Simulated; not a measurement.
**CHBClN: molecular dynamics**

Purpose: to follow the molecule's vibrations and see whether its bonds hold. The start is relaxed first. Runs: 150 steps of 0.5 fs at constant energy, with velocities drawn for 100 K; 150 steps of 1 fs at constant energy, with velocities drawn for 1500 K. SMILES of the start: N#CBCl.

All numbers below are computed with an electronic-structure code (UKS revPBE-D4/def2-SVP).

### Step 1. The starting structure

Bond lengths: N1–C2 1.218 Å, C2–B3 1.558 Å, B3–Cl4 1.748 Å, B3–H5 1.187 Å. Angles: N1–C2–B3 178.8°, C2–B3–Cl4 120.7°, C2–B3–H5 117.9°, Cl4–B3–H5 121.1°.

As a file:

```xyz
5

N     1.1011   -1.4565    1.2445
C     0.5175   -0.6143    0.5867
B    -0.2161    0.4505   -0.2816
Cl   -1.6256    0.0181   -1.2207
H     0.2731    1.5286   -0.3703
```

### Step 2. Relaxing the start

input.yaml

```yaml
crystal:
  periodic: [false, false, false]
  atoms:
    - { symbol: "N", position_ang: [1.1011, -1.4565, 1.2445] }
    - { symbol: C, position_ang: [0.5175, -0.6143, 0.5867] }
    - { symbol: B, position_ang: [-0.2161, 0.4505, -0.2816] }
    - { symbol: Cl, position_ang: [-1.6256, 0.0181, -1.2207] }
    - { symbol: H, position_ang: [0.2731, 1.5286, -0.3703] }
magnetization:
  spin_polarized: true
basis:
  gaussian: { orbitals: def2-SVP }
hamiltonian:
  xc: revpbe
  dispersion: d4
relax:
  f_tol: 0.02
  max_steps: 40
output:
  orbitals: {}
```

The run is started by

```console
dft run input.yaml --threads 1 --pin off --max-ram 2048MiB --backend cpu --events-out ev --progress --plain --runs-dir out
```

The program printed, shortened:

```text
Warning: RAYON_NUM_THREADS=1 ignored (pool sized by the plan → 1); use --threads N
[...]
Functional definition: revPBE
[...]
737 factors; their error is unknown
[...]
mean field -15732.92110593 eV, -578.1741864860 hartree, gradient 1.1e-5 eV, S^2 0.000000; 0 other end points of the search recorded, 0 dependent functions left out
[...]
reference -15732.92113587 eV, -578.1741875861 hartree; 18, 18 occupied and 47, 47 virtual orbitals, 737 factors
relax step   1: F+E_penalty+E_count = -15733.19861188 eV  Δ(F+E_penalty+E_count) = +0.000e0 eV  max|allowed force component| = 2.762e0 eV/Å  Δτ_max = 0.0000 Å  (30 SCF iters, accepted)
[...]
relax step   7: F+E_penalty+E_count = -15733.30552843 eV  Δ(F+E_penalty+E_count) = -1.667e-5 eV  max|allowed force component| = 3.484e-2 eV/Å  Δτ_max = 0.0021 Å  (27 SCF iters, accepted)
[...]
relax step   8: F+E_penalty+E_count = -15733.30555568 eV  Δ(F+E_penalty+E_count) = -2.725e-5 eV  max|allowed force component| = 3.418e-3 eV/Å  Δτ_max = 0.0013 Å  (23 SCF iters, accepted)
737 factors; their error is unknown
[...]
mean field -15733.02451744 eV, -578.1779867890 hartree, gradient 8.9e-5 eV, S^2 0.000000; 1 other end points of the search recorded, 0 dependent functions left out
[...]
reference -15733.02454741 eV, -578.1779878904 hartree; 18, 18 occupied and 47, 47 virtual orbitals, 737 factors
Total energy: -15733.30558565 eV, -578.1883158552 hartree
Atom 0 at     1.065744    -1.436311     1.235826 Å, force    -0.000709     0.000959    -0.000321 eV/Å
Atom 1 at     0.518266    -0.634882     0.569348 Å, force     0.002142    -0.003418     0.002008 eV/Å
Atom 2 at    -0.176950     0.434134    -0.295126 Å, force    -0.000391     0.002430    -0.001397 eV/Å
Atom 3 at    -1.614271     0.002531    -1.189207 Å, force    -0.001286    -0.000556    -0.000549 eV/Å
Atom 4 at     0.257211     1.560928    -0.362241 Å, force     0.000243     0.000585     0.000259 eV/Å
Dipole moment:    -0.217210     0.332322    -0.269338 e Å
```

Wall time 45 s (1 thread of an x86-64 CPU, shared host); peak memory 0.17 GiB.

Step by step:

| step | energy from step 1 (eV) | largest force component (eV/Å) |
| --- | --- | --- |
| 1 | 0.0000 | 2.7620 |
| 2x | 0.0421 | 1.2735 |
| 3 | -0.1053 | 0.2176 |
| 4 | -0.1061 | 0.1130 |
| 5 | -0.1068 | 0.0336 |
| 6 | -0.1069 | 0.0333 |
| 7 | -0.1069 | 0.0348 |
| 8 | -0.1069 | 0.0034 |

Step 1 is the start. 1 step was tried and not accepted (marked x).

After: Bond lengths: N1–C2 1.177 Å, C2–B3 1.541 Å, B3–Cl4 1.747 Å, B3–H5 1.209 Å. Angles: N1–C2–B3 178.9°, C2–B3–Cl4 119.1°, C2–B3–H5 121.0°, Cl4–B3–H5 119.8°.

### Step 3. Run 1

150 steps of 0.5 fs at constant energy, with velocities drawn for 100 K, from the relaxed start. H is given a mass of 2.014 u.

input.yaml

```yaml
crystal:
  periodic: [false, false, false]
  atoms:
    - { symbol: "N", position_ang: [1.065744, -1.436311, 1.235826] }
    - { symbol: C, position_ang: [0.518266, -0.634882, 0.569348] }
    - { symbol: B, position_ang: [-0.17695, 0.434134, -0.295126] }
    - { symbol: Cl, position_ang: [-1.614271, 0.002531, -1.189207] }
    - { symbol: H, position_ang: [0.257211, 1.560928, -0.362241] }
magnetization:
  spin_polarized: true
basis:
  gaussian: { orbitals: def2-SVP }
hamiltonian:
  xc: revpbe
  dispersion: d4
md:
  timestep: 0.5
  n_steps: 150
  ensemble: nve
  temperature: 100.0
  initial_velocities: maxwell_boltzmann
  seed: 134049
  masses: [{ species: H, mass: 2.014 }]
```

The run is started by

```console
dft run input.yaml --threads 1 --pin off --max-ram 2048MiB --backend cpu --events-out ev --progress --plain --runs-dir out
```

The program printed, shortened:

```text
Warning: RAYON_NUM_THREADS=1 ignored (pool sized by the plan → 1); use --threads N
[...]
Functional definition: revPBE
[...]
737 factors; their error is unknown
[...]
mean field -15733.02451754 eV, -578.1779867926 hartree, gradient 8.7e-6 eV, S^2 0.000000; 0 other end points of the search recorded, 0 dependent functions left out
[...]
reference -15733.02454751 eV, -578.1779878941 hartree; 18, 18 occupied and 47, 47 virtual orbitals, 737 factors
md step     0: t =     0.00 fs  T =   100.0 K  F+E_penalty+E_count = -15733.30555575 eV  E_kin = 0.038778 eV  conserved = -15733.26677775 eV  (30 SCF iters)
[...]
md step    19: t =     9.50 fs  T =    47.4 K  F+E_penalty+E_count = -15733.28510977 eV  E_kin = 0.018385 eV  conserved = -15733.26672485 eV  (26 SCF iters)
[...]
md step    38: t =    19.00 fs  T =    47.8 K  F+E_penalty+E_count = -15733.28523385 eV  E_kin = 0.018519 eV  conserved = -15733.26671486 eV  (26 SCF iters)
[...]
md step    57: t =    28.50 fs  T =    38.5 K  F+E_penalty+E_count = -15733.28161457 eV  E_kin = 0.014943 eV  conserved = -15733.26667157 eV  (27 SCF iters)
[...]
md step    74: t =    37.00 fs  T =    52.2 K  F+E_penalty+E_count = -15733.28693228 eV  E_kin = 0.020246 eV  conserved = -15733.26668674 eV  (27 SCF iters)
md step    75: t =    37.50 fs  T =    47.1 K  F+E_penalty+E_count = -15733.28492953 eV  E_kin = 0.018264 eV  conserved = -15733.26666536 eV  (27 SCF iters)
```

### Step 4. The log goes on: dynamics from the start

Output, continued, shortened:

```text
md step    76: t =    38.00 fs  T =    43.5 K  F+E_penalty+E_count = -15733.28352699 eV  E_kin = 0.016878 eV  conserved = -15733.26664896 eV  (26 SCF iters)
[...]
md step    94: t =    47.00 fs  T =    41.3 K  F+E_penalty+E_count = -15733.28268456 eV  E_kin = 0.016031 eV  conserved = -15733.26665388 eV  (26 SCF iters)
[...]
md step   112: t =    56.00 fs  T =     3.3 K  F+E_penalty+E_count = -15733.26790670 eV  E_kin = 0.001285 eV  conserved = -15733.26662196 eV  (23 SCF iters)
[...]
md step   130: t =    65.00 fs  T =    47.3 K  F+E_penalty+E_count = -15733.28501679 eV  E_kin = 0.018357 eV  conserved = -15733.26665979 eV  (27 SCF iters)
[...]
md step   148: t =    74.00 fs  T =    40.4 K  F+E_penalty+E_count = -15733.28232078 eV  E_kin = 0.015667 eV  conserved = -15733.26665370 eV  (26 SCF iters)
[...]
md step   149: t =    74.50 fs  T =    45.2 K  F+E_penalty+E_count = -15733.28418469 eV  E_kin = 0.017512 eV  conserved = -15733.26667253 eV  (27 SCF iters)
[...]
md step   150: t =    75.00 fs  T =    51.1 K  F+E_penalty+E_count = -15733.28652621 eV  E_kin = 0.019832 eV  conserved = -15733.26669459 eV  (31 SCF iters)
Total energy: -15733.28655613 eV, -578.1876165331 hartree
Atom 0 at     1.072588    -1.445392     1.238003 Å, force    -0.300468     0.364957    -0.311902 eV/Å
Atom 1 at     0.513100    -0.639827     0.577667 Å, force     0.090191     0.135409    -0.021065 eV/Å
Atom 2 at    -0.174682     0.459767    -0.302719 Å, force    -0.092038    -1.122379     0.314806 eV/Å
Atom 3 at    -1.616597     0.000092    -1.189963 Å, force     0.145908     0.130616     0.068152 eV/Å
Atom 4 at     0.269187     1.558914    -0.372943 Å, force     0.156407     0.491396    -0.049990 eV/Å
Dipole moment:    -0.219995     0.356487    -0.275843 e Å
```

It took 9.3 min on 1 thread of an x86-64 CPU, shared host; peak memory 0.23 GiB.

### Step 5. The trajectory

One step in 8; energies are changes from step 0:

| time (fs) | T (K) | potential energy change (meV/atom) | total energy change (meV/atom) |
| --- | --- | --- | --- |
| 0.0 | 100 | 0.0 | 0.00 |
| 4.0 | 47 | 4.1 | 0.03 |
| 8.0 | 60 | 3.1 | 0.00 |
| 12.0 | 19 | 6.3 | 0.03 |
| 16.0 | 56 | 3.5 | 0.01 |
| 20.0 | 35 | 5.1 | 0.02 |
| 24.0 | 53 | 3.7 | 0.01 |
| 28.0 | 43 | 4.4 | 0.02 |
| 32.0 | 48 | 4.0 | 0.02 |
| 36.0 | 64 | 2.8 | 0.01 |
| 40.0 | 53 | 3.7 | 0.02 |
| 44.0 | 78 | 1.7 | 0.01 |
| 48.0 | 38 | 4.8 | 0.02 |
| 52.0 | 51 | 3.8 | 0.00 |
| 56.0 | 3 | 7.5 | 0.03 |
| 60.0 | 58 | 3.3 | 0.00 |
| 64.0 | 44 | 4.4 | 0.02 |
| 68.0 | 79 | 1.6 | 0.01 |
| 72.0 | 44 | 4.3 | 0.02 |
| 75.0 | 51 | 3.8 | 0.02 |

time (fs), T (K) and a bar:
```
      0.0        100 ##############################
      3.5         52 ###############
      6.5         54 ################
     10.0         40 ###########
     13.0         19 #####
     16.5         60 #################
     19.5         41 ############
     23.0         40 ###########
     26.0         61 ##################
     29.5         33 #########
     32.5         55 ################
     36.0         64 ###################
     39.0         43 ############
     42.5         83 #########################
     45.5         59 #################
     49.0         42 ############
     52.0         51 ###############
     55.5          4 
     58.5         39 ###########
     62.0         54 ################
     65.0         47 ##############
     68.5         81 ########################
     71.5         51 ###############
     75.0         51 ###############
```

### Step 6. Snapshots as a file

Positions (Å) and forces (eV/Å):

```xyz
5
time_fs=9.5 T=47 dE=0.0204
N     1.059   -1.421    1.231    0.218   -0.349    0.267
C     0.503   -0.643    0.552   -0.064    0.191   -0.105
B    -0.192    0.423   -0.305    0.717    0.540    0.370
Cl   -1.602    0.003   -1.180   -0.742   -0.165   -0.491
H     0.262    1.557   -0.341   -0.130   -0.219   -0.041
5
time_fs=19.0 T=48 dE=0.0203
N     1.058   -1.417    1.234   -0.110   -0.016   -0.109
C     0.494   -0.649    0.540    0.522   -0.249    0.503
B    -0.170    0.436   -0.293   -0.434   -0.291   -0.205
Cl   -1.605    0.000   -1.180   -0.190    0.050   -0.165
H     0.250    1.546   -0.338    0.212    0.506   -0.024
5
time_fs=28.0 T=43 dE=0.0221
N     1.060   -1.424    1.240    0.114   -0.318    0.155
C     0.506   -0.656    0.545    0.061    0.466   -0.050
B    -0.164    0.449   -0.292   -0.153    0.305   -0.211
Cl   -1.612   -0.002   -1.185    0.193    0.182    0.074
H     0.271    1.608   -0.340   -0.215   -0.635    0.033
5
time_fs=37.5 T=47 dE=0.0206
N     1.061   -1.441    1.247   -0.165    0.241   -0.258
C     0.530   -0.643    0.558   -0.072    0.189   -0.018
B    -0.176    0.458   -0.302   -0.083   -1.211    0.300
Cl   -1.617    0.000   -1.189    0.136    0.126    0.055
H     0.254    1.558   -0.339    0.183    0.654   -0.078
5
time_fs=47.0 T=41 dE=0.0229
N     1.055   -1.447    1.241    0.002    0.230   -0.114
C     0.550   -0.619    0.570   -0.137   -0.429    0.101
B    -0.183    0.419   -0.296    0.408    0.994   -0.030
Cl   -1.618    0.004   -1.191   -0.034   -0.130    0.011
H     0.245    1.585   -0.359   -0.240   -0.666    0.032
5
time_fs=56.0 T=3 dE=0.0376
N     1.053   -1.446    1.235    0.346   -0.311    0.349
C     0.554   -0.611    0.579   -0.399   -0.067   -0.263
B    -0.173    0.415   -0.289   -0.476   -0.337   -0.209
Cl   -1.619    0.006   -1.193    0.132   -0.170    0.140
H     0.205    1.522   -0.376    0.397    0.885   -0.017
5
time_fs=65.5 T=52 dE=0.0188
N     1.063   -1.451    1.238   -0.068    0.261   -0.129
C     0.540   -0.621    0.582   -0.120   -0.228   -0.032
B    -0.181    0.427   -0.298    0.365    0.751    0.041
Cl   -1.619    0.004   -1.192    0.009   -0.111    0.038
H     0.244    1.591   -0.385   -0.186   -0.673    0.083
5
time_fs=75.0 T=51 dE=0.0190
N     1.073   -1.445    1.238   -0.300    0.365   -0.312
C     0.513   -0.640    0.578    0.090    0.135   -0.021
B    -0.175    0.460   -0.303   -0.092   -1.122    0.315
Cl   -1.617    0.000   -1.190    0.146    0.131    0.068
H     0.269    1.559   -0.373    0.156    0.491   -0.050
```

Reading of run 1. The temperature starts at 100 K and averages 50 K in the second half, where it ranges from 3 to 84 K. About half is expected from a start at a minimum: kinetic energy passes into potential energy until both shares match. The total energy strays from its start by at most 0.03 meV/atom, 0.8 % of the mean kinetic energy, which is good for a step of 0.5 fs. The bonding pattern survives the run.

[end of part 1 of 2]
